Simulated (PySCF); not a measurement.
# WOF₃ radical: EPR parameters

What do calculations give for the EPR parameters of WOF₃ radical (`[O]=[W]([F])([F])[F]`)?

Programs: PySCF 2.14.0, with routines of our own; each step states its level. All values are computed. Atoms count from 0.

## Step 1: The starting structure

5 atoms, charge 0, multiplicity 2; geometry from: GFN2-xTB.

## Step 2: Geometry optimisation at PBE0-D3(BJ)/def2-SVP

What the job is given:

```
{"job": {"xc": "PBE0", "basis": "def2-SVP", "d3": "d3bj", "grid": 1, "maxiter": 30, "shake": 0.03, "kind": "geom"}, "charge": 0, "multiplicity": 2}
W      0.182450    -0.286170     0.070000
O      0.217020    -0.415110     1.718370
F      1.639380     0.648300    -0.403520
F     -0.538620     1.109160    -1.041460
F     -1.425370    -1.166660    -0.405510
```

Launch:

```console
> OMP_NUM_THREADS=1 python heavy_run.py task.json out
```

The driver reads the jobs from task.json and runs them one after another.

Output:

```text
step   0  E = -441.31886927  max force = 0.077241
step   1  E = -441.33119820  max force = 0.058840
step   2  E = -441.33996301  max force = 0.029788
step   3  E = -441.34341506  max force = 0.032568
step   4  E = -441.34483341  max force = 0.014291
step   5  E = -441.34511445  max force = 0.039156
step   6  E = -441.34793743  max force = 0.015810
step   7  E = -441.34927398  max force = 0.005230
step   8  E = -441.34954064  max force = 0.003831
step   9  E = -441.34958619  max force = 0.001293
step  10  E = -441.34960520  max force = 0.000909
step  11  E = -441.34962331  max force = 0.000763
step  12  E = -441.34964033  max force = 0.001434
step  13  E = -441.34965617  max force = 0.001293
step  14  E = -441.34967121  max force = 0.000474
step  15  E = -441.34969024  max force = 0.000900
step  16  E = -441.34971150  max force = 0.001842
step  17  E = -441.34972899  max force = 0.001951
step  18  E = -441.34973833  max force = 0.000595
step  19  E = -441.34974043  max force = 0.000494
step  20  E = -441.34974452  max force = 0.000060
optimisation converged
```

Run time: 2.4 min. Hardware: 1 thread of Arm Neoverse V1, shared host; peak memory 0.36 GiB.

Along the way:

```tsv
step	energy from step 0 (eV)	largest force component (eV/Å)
0	0.0000	3.9719
1	-0.3355	3.0257
2	-0.5740	1.5318
3	-0.6679	1.6747
4	-0.7065	0.7349
5	-0.7142	2.0135
6	-0.7910	0.8130
7	-0.8274	0.2689
8	-0.8346	0.1970
9	-0.8358	0.0665
10	-0.8364	0.0467
11	-0.8369	0.0392
12	-0.8373	0.0737
13	-0.8378	0.0665
14	-0.8382	0.0244
15	-0.8387	0.0463
16	-0.8393	0.0947
17	-0.8397	0.1003
18	-0.8400	0.0306
19	-0.8400	0.0254
20	-0.8402	0.0031
```

Distances of close pairs at the start and the end, largest changes first:

```tsv
bond	before (Å)	after (Å)	change (Å)
W0–F2	1.794	1.851	+0.056
W0–F3	1.924	1.878	-0.046
W0–F4	1.894	1.851	-0.043
W0–O1	1.654	1.689	+0.035
```

The next job starts from the end point, and lists it.

```tsv
at the end point	value
point group (found at 0.08 Å tolerance)	Cs
rotational constants (GHz, main isotopes)	3.809, 3.403, 2.485
dipole moment (D)	0.61
⟨S²⟩	0.752
```

## Step 3: EPR parameters: PBE0/pcH-1 W:dyall-v2z, spin–orbit

What the job is given:

```
{"job": {"kind": "hepr", "xc": "PBE0", "basis": {"default": "pcH-1", "W": "dyall-v2z"}, "rel": "so"}, "charge": 0, "multiplicity": 2}
W      0.042812    -0.062335     0.043577
O      0.208363    -0.458565     1.677053
F      1.778963     0.354574    -0.444077
F     -0.791458     1.394720    -0.797867
F     -1.163821    -1.338873    -0.540806
```

With the program's defaults for keys left out, this is: PBE0/pcH-1 W:dyall-v2z EPR parameters from three collinear SCF solutions, X2C with spin-orbit coupling, screened-nuclear two-electron part, Gaussian nuclei, gas phase.

Output:

```text
spin-free SCF
start: lowest of 5 solutions in x2c-SVPall, at 0.0000 0.0000 0.0000 0.0000 0.0000 Eh above it
final grid: 61616 points
cycle   1  E = -16518.4149432986  dE = -9.718e-01  |g| = 1.807e+00  |ddm| = 1.080e+00
cycle   2  E = -16518.4067372263  dE =  8.206e-03  |g| = 2.005e-01  |ddm| = 1.415e-01
cycle   3  E = -16518.3196634138  dE =  8.707e-02  |g| = 6.166e-01  |ddm| = 3.501e-01
cycle   4  E = -16518.4164864232  dE = -9.682e-02  |g| = 6.410e-02  |ddm| = 2.508e-01
cycle   5  E = -16518.4177983179  dE = -1.312e-03  |g| = 1.652e-02  |ddm| = 3.626e-02
cycle   6  E = -16518.4178936907  dE = -9.537e-05  |g| = 1.893e-03  |ddm| = 9.072e-03
cycle   7  E = -16518.4178948405  dE = -1.150e-06  |g| = 5.304e-04  |ddm| = 1.653e-03
cycle   8  E = -16518.4178949771  dE = -1.365e-07  |g| = 2.396e-04  |ddm| = 4.344e-04
cycle   9  E = -16518.4178950133  dE = -3.620e-08  |g| = 1.017e-04  |ddm| = 2.638e-04
cycle  10  E = -16518.4178950301  dE = -1.688e-08  |g| = 6.724e-05  |ddm| = 2.547e-04
cycle  11  E = -16518.4178950348  dE = -4.686e-09  |g| = 3.588e-05  |ddm| = 1.397e-04
converged SCF energy = -16518.4178950348
two-component SCF, magnetisation along principal axis 1
cycle   1  E = -16511.1111626671  dE = -1.651e+04  |FDS-SDF| = 4.286e+02
cycle   2  E = -16530.3735937309  dE = -1.926e+01  |FDS-SDF| = 1.365e+00
cycle   3  E = -16530.3774494786  dE = -3.856e-03  |FDS-SDF| = 1.113e-01
cycle   4  E = -16530.3773541929  dE =  9.529e-05  |FDS-SDF| = 1.450e-01
cycle   5  E = -16530.3779902573  dE = -6.361e-04  |FDS-SDF| = 2.412e-02
cycle   6  E = -16530.3781021088  dE = -1.119e-04  |FDS-SDF| = 1.470e-02
cycle   7  E = -16530.3781875974  dE = -8.549e-05  |FDS-SDF| = 5.799e-03
cycle   8  E = -16530.3782888264  dE = -1.012e-04  |FDS-SDF| = 5.100e-03
cycle   9  E = -16530.3783318829  dE = -4.306e-05  |FDS-SDF| = 2.069e-03
cycle  10  E = -16530.3783484460  dE = -1.656e-05  |FDS-SDF| = 1.066e-03
cycle  11  E = -16530.3783527293  dE = -4.283e-06  |FDS-SDF| = 5.702e-04
cycle  12  E = -16530.3783535140  dE = -7.848e-07  |FDS-SDF| = 2.985e-04
cycle  13  E = -16530.3783538220  dE = -3.080e-07  |FDS-SDF| = 2.023e-04
cycle  14  E = -16530.3783538441  dE = -2.214e-08  |FDS-SDF| = 1.277e-04
cycle  15  E = -16530.3783538551  dE = -1.096e-08  |FDS-SDF| = 5.353e-05
converged, E = -16530.3783538551
two-component SCF, magnetisation along principal axis 2
cycle   1  E = -16511.1111626668  dE = -1.651e+04  |FDS-SDF| = 4.286e+02
cycle   2  E = -16530.3735961692  dE = -1.926e+01  |FDS-SDF| = 1.365e+00
cycle   3  E = -16530.3774636380  dE = -3.867e-03  |FDS-SDF| = 1.113e-01
cycle   4  E = -16530.3773843973  dE =  7.924e-05  |FDS-SDF| = 1.450e-01
cycle   5  E = -16530.3780280503  dE = -6.437e-04  |FDS-SDF| = 2.422e-02
cycle   6  E = -16530.3781516010  dE = -1.236e-04  |FDS-SDF| = 1.486e-02
cycle   7  E = -16530.3782468056  dE = -9.520e-05  |FDS-SDF| = 6.176e-03
cycle   8  E = -16530.3783750343  dE = -1.282e-04  |FDS-SDF| = 5.480e-03
cycle   9  E = -16530.3784364596  dE = -6.143e-05  |FDS-SDF| = 2.492e-03
cycle  10  E = -16530.3784659688  dE = -2.951e-05  |FDS-SDF| = 1.346e-03
cycle  11  E = -16530.3784744014  dE = -8.433e-06  |FDS-SDF| = 7.050e-04
cycle  12  E = -16530.3784756740  dE = -1.273e-06  |FDS-SDF| = 3.746e-04
cycle  13  E = -16530.3784761248  dE = -4.508e-07  |FDS-SDF| = 2.887e-04
cycle  14  E = -16530.3784761721  dE = -4.725e-08  |FDS-SDF| = 1.442e-04
cycle  15  E = -16530.3784761938  dE = -2.173e-08  |FDS-SDF| = 7.765e-05
converged, E = -16530.3784761938
two-component SCF, magnetisation along principal axis 3
cycle   1  E = -16511.1111626668  dE = -1.651e+04  |FDS-SDF| = 4.286e+02
cycle   2  E = -16530.3735930339  dE = -1.926e+01  |FDS-SDF| = 1.365e+00
cycle   3  E = -16530.3774409663  dE = -3.848e-03  |FDS-SDF| = 1.113e-01
cycle   4  E = -16530.3773387614  dE =  1.022e-04  |FDS-SDF| = 1.451e-01
cycle   5  E = -16530.3779733032  dE = -6.345e-04  |FDS-SDF| = 2.410e-02
cycle   6  E = -16530.3780828880  dE = -1.096e-04  |FDS-SDF| = 1.467e-02
cycle   7  E = -16530.3781669008  dE = -8.401e-05  |FDS-SDF| = 5.741e-03
cycle   8  E = -16530.3782655289  dE = -9.863e-05  |FDS-SDF| = 5.064e-03
cycle   9  E = -16530.3783087869  dE = -4.326e-05  |FDS-SDF| = 2.107e-03
cycle  10  E = -16530.3783266852  dE = -1.790e-05  |FDS-SDF| = 1.101e-03
cycle  11  E = -16530.3783314565  dE = -4.771e-06  |FDS-SDF| = 5.810e-04
cycle  12  E = -16530.3783322662  dE = -8.097e-07  |FDS-SDF| = 2.988e-04
cycle  13  E = -16530.3783325616  dE = -2.955e-07  |FDS-SDF| = 2.193e-04
cycle  14  E = -16530.3783325903  dE = -2.867e-08  |FDS-SDF| = 1.306e-04
cycle  15  E = -16530.3783326089  dE = -1.862e-08  |FDS-SDF| = 6.813e-05
converged, E = -16530.3783326089

g tensor 1.41402 1.77146 1.89263   isotropic 1.69270

Hyperfine (MHz)
atom isotope      a_iso        A1        A2        A3
  0   183W      668.29     559.72     671.48     773.66
  1    17O      -10.39     -22.47     -10.69       2.00
  2    19F       96.50     -29.86     150.24     169.11
  3    19F      170.64       9.55     118.23     384.15
  4    19F      101.59     -32.46     155.63     181.60

Field gradients (au) and densities at the nuclei (bohr^-3)
atom        Vxx        Vyy        Vzz        centre      nuclear mean
  0 W     -0.2425    -2.9633     3.2058    1428081.600    1323987.015
  1 O      0.2476     0.2656    -0.5132        312.930        312.920
  2 F     -0.3843    -0.6008     0.9851        451.697        451.677
  3 F     -0.1116    -0.6656     0.7773        451.694        451.674
  4 F     -0.4087    -0.5973     1.0059        451.697        451.677
without picture change
  0 W                            4.8729                   3648629.198
```

It took 10 min on 1 thread of Arm Neoverse V1, shared host; peak memory 1.3 GiB.

Key values:

```tsv
quantity	value
g(iso)	1.6927
```

Mulliken spin populations:

```tsv
atom	value (e)
W0	0.94
O1	0.01
F2	0.01
F3	0.03
F4	0.02
```

## Step 4: EPR parameters: PBE0/pcH-1 W:dyall-v2z, spin-free

What the job is given:

```
{"job": {"kind": "hepr", "xc": "PBE0", "basis": {"default": "pcH-1", "W": "dyall-v2z"}, "rel": "sf"}, "charge": 0, "multiplicity": 2}
W      0.042812    -0.062335     0.043577
O      0.208363    -0.458565     1.677053
F      1.778963     0.354574    -0.444077
F     -0.791458     1.394720    -0.797867
F     -1.163821    -1.338873    -0.540806
```

Level: PBE0/pcH-1 W:dyall-v2z EPR parameters from three collinear SCF solutions, X2C without spin-orbit coupling, Gaussian nuclei, gas phase.

Output:

```text
spin-free SCF
start: lowest of 5 solutions in x2c-SVPall, at 0.0000 0.0000 0.0000 0.0000 0.0000 Eh above it
final grid: 61616 points
cycle   1  E = -16518.4149432986  dE = -9.718e-01  |g| = 1.807e+00  |ddm| = 1.080e+00
cycle   2  E = -16518.4067372263  dE =  8.206e-03  |g| = 2.005e-01  |ddm| = 1.415e-01
cycle   3  E = -16518.3196634138  dE =  8.707e-02  |g| = 6.166e-01  |ddm| = 3.501e-01
cycle   4  E = -16518.4164864232  dE = -9.682e-02  |g| = 6.410e-02  |ddm| = 2.508e-01
cycle   5  E = -16518.4177983179  dE = -1.312e-03  |g| = 1.652e-02  |ddm| = 3.626e-02
cycle   6  E = -16518.4178936907  dE = -9.537e-05  |g| = 1.893e-03  |ddm| = 9.072e-03
cycle   7  E = -16518.4178948405  dE = -1.150e-06  |g| = 5.304e-04  |ddm| = 1.653e-03
cycle   8  E = -16518.4178949771  dE = -1.365e-07  |g| = 2.396e-04  |ddm| = 4.344e-04
cycle   9  E = -16518.4178950133  dE = -3.620e-08  |g| = 1.017e-04  |ddm| = 2.638e-04
cycle  10  E = -16518.4178950301  dE = -1.688e-08  |g| = 6.724e-05  |ddm| = 2.547e-04
cycle  11  E = -16518.4178950348  dE = -4.686e-09  |g| = 3.588e-05  |ddm| = 1.397e-04
converged SCF energy = -16518.4178950348
two-component SCF, magnetisation along principal axis 1
cycle   1  E = -16518.4178950354  dE = -1.652e+04  |FDS-SDF| = 5.074e-05
cycle   2  E = -16518.4178950354  dE = -8.367e-11  |FDS-SDF| = 7.308e-05
converged, E = -16518.4178950354
two-component SCF, magnetisation along principal axis 2
cycle   1  E = -16518.4178950352  dE = -1.652e+04  |FDS-SDF| = 5.074e-05
cycle   2  E = -16518.4178950359  dE = -6.548e-10  |FDS-SDF| = 7.308e-05
converged, E = -16518.4178950359
two-component SCF, magnetisation along principal axis 3
cycle   1  E = -16518.4178950353  dE = -1.652e+04  |FDS-SDF| = 5.074e-05
cycle   2  E = -16518.4178950356  dE = -2.365e-10  |FDS-SDF| = 7.308e-05
converged, E = -16518.4178950356

g tensor 2.00242 2.00282 2.00286   isotropic 2.00270

Hyperfine (MHz)
atom isotope      a_iso        A1        A2        A3
  0   183W      766.16     738.62     761.00     798.85
  1    17O       -5.74     -26.09       4.31       4.57
  2    19F       53.24     -36.64      -8.76     205.11
  3    19F      164.54      61.80      68.83     362.98
  4    19F       58.41     -35.88      -8.88     220.00

Field gradients (au) and densities at the nuclei (bohr^-3)
atom        Vxx        Vyy        Vzz        centre      nuclear mean
  0 W     -0.2474    -2.9611     3.2085    1421328.978    1317354.974
  1 O      0.2508     0.2734    -0.5242        312.932        312.921
  2 F     -0.3861    -0.6035     0.9896        451.697        451.677
  3 F     -0.0952    -0.6730     0.7681        451.693        451.673
  4 F     -0.4117    -0.5994     1.0111        451.697        451.677
without picture change
  0 W                            4.8149                   3649120.794
```

Run time: 3 min. Hardware: 1 thread of Arm Neoverse V1, shared host; peak memory 1.2 GiB.

In short:

```tsv
quantity	value
g(iso)	2.0027
```

## Step 5: Summary of results

```
                                           quantity                                          value
                                        point group                                             Cs
               rotational constants (main isotopes)                           3.81, 3.40, 2.48 GHz
g(iso) (step 3, PBE0/pcH-1 W:dyall-v2z, spin–orbit)                                         1.6927
a(iso) (step 3, PBE0/pcH-1 W:dyall-v2z, spin–orbit)  183W W0 668.3, 19F F3 170.6, 19F F4 101.6 MHz
 g(iso) (step 4, PBE0/pcH-1 W:dyall-v2z, spin-free)                                         2.0027
 a(iso) (step 4, PBE0/pcH-1 W:dyall-v2z, spin-free)   183W W0 766.2, 19F F3 164.5, 19F F4 58.4 MHz
```

What this shows: The start was shaken at random, so part of the energy gained undoes that. The optimisation took 20 steps and gained 0.840 eV; among the close pairs (by a distance rule), W0–F2 changed most, from 1.794 to 1.851 Å. Without spin-orbit coupling g stays near the free electron's, so those rows hold no g shift.
